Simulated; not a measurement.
**C2H2ClSi: vertical spin-state energies, by script**

Which spin state of C2H2ClSi lies lowest at this geometry? A script is to give vertical spin-state energies; the system is C2H2ClSi. SMILES: C#C[SiH]Cl.

Program: the Python package of the program. Level of theory: MP2/def2-TZVP. These are calculated values, not measurements.

### Step 1. The system

Bond lengths: C1–C2 1.186 Å, C2–Si3 1.863 Å, Si3–Cl4 1.951 Å, C1–H5 1.099 Å, Si3–H6 1.500 Å. Angles: C1–C2–Si3 177.7°, C2–C1–H5 173.4°, C2–Si3–Cl4 110.0°, C2–Si3–H6 110.3°, Cl4–Si3–H6 108.9°.

No structure file is read: the coordinates are typed or built in the script.

### Step 2. Script

run_spin.py reads:

```python
# -*- coding: utf-8 -*-
"""Gap between spin states of C2H2ClSi at one geometry."""

import dft as az
from ase import Atoms


def main():
    atoms = Atoms(["C", "C", "Si", "Cl", "H", "H"], positions=[
        [0.7507, 0.6091, -1.4848],
        [0.4099, 0.1325, -0.4533],
        [-0.0756, -0.6704, 1.156],
        [-1.7739, -1.6087, 0.9472],
        [0.9532, 1.1078, -2.4428],
        [-0.2222, 0.3657, 2.2314],
    ])
    geometry = az.Crystal.molecule_from_ase(atoms)

    calc = (
        geometry.calculation()
        .basis(gaussian="def2-TZVP")
        .correlation("MP2")
    )
    found = {}
    for unpaired in [1, 3]:
        data = calc.spin("collinear", total=unpaired).run(threads=1).report
        s = unpaired / 2
        found[unpaired] = data["free_energy_ev"]
        print(f"2S+1 = {unpaired + 1}: E = {found[unpaired]:.5f} eV, <S^2> = {abs(data['mean_field']['state']['spin_squared']):.3f} (pure state {s * (s + 1):.2f})")
    lowest = min(found, key=found.get)
    for unpaired, e in found.items():
        print(f"multiplicity {unpaired + 1}: {(e - found[lowest]):.3f} eV above the lowest")


if __name__ == "__main__":
    main()
```

### Step 3. The calls as engine input

The engine receives this input (first run):

```yaml
crystal:
  periodic: [false, false, false]
  atoms:
    - { symbol: C, position_ang: [0.7507, 0.6091, -1.4848] }
    - { symbol: C, position_ang: [0.4099, 0.1325, -0.4533] }
    - { symbol: Si, position_ang: [-0.0756, -0.6704, 1.156] }
    - { symbol: Cl, position_ang: [-1.7739, -1.6087, 0.9472] }
    - { symbol: H, position_ang: [0.9532, 1.1078, -2.4428] }
    - { symbol: H, position_ang: [-0.2222, 0.3657, 2.2314] }
basis:
  gaussian:
    orbitals: def2-TZVP
magnetization:
  spin_polarized: true
  initial_magnetization: 1.0
correlation:
  method: mp2
```

### Step 4. Launch

Started as:

```sh
$ python run_spin.py
```

What it wrote:

```text
2S+1 = 2: E = -22474.03157 eV, <S^2> = 0.775 (pure state 0.75)
2S+1 = 4: E = -22468.05442 eV, <S^2> = 3.786 (pure state 3.75)
multiplicity 2: 0.000 eV above the lowest
multiplicity 4: 5.977 eV above the lowest
```

It took 56 s on 1 thread of Arm Neoverse N1, shared host; peak memory 0.41 GiB.

### Step 5. What changed from run to run

The engine's inputs for the other runs:

Run 2, against run 1:

```diff
@@ -15 +15 @@
-  initial_magnetization: 1.0
+  initial_magnetization: 3.0
```

### Step 6. Run by run

From the records of these 2 runs:

| run | 2S+1 | energy from run 1 (eV) | <S²> | iterations in all | CPU time (s) |
| --- | --- | --- | --- | --- | --- |
| 1 | 2 | 0.0000 | 0.78 | 22 | 12 |
| 2 | 4 | 5.9771 | 3.79 | 117 | 43 |

### Step 7. What came out

```
        quantity             value
   runs compared                 2
          lowest  run 1 (2S+1 = 2)
next above it by          5.977 eV
```

In words: In order: multiplicity 2 (+0.00 eV) and multiplicity 4 (+5.98 eV), all at the one geometry. Notes:
- The geometry is a force-field or estimated start, not a minimum of this method, and the basis set is short of its limit. All parts are taken at fixed geometry, without zero-point energy.
- The species is open-shell (spin multiplicity 2).
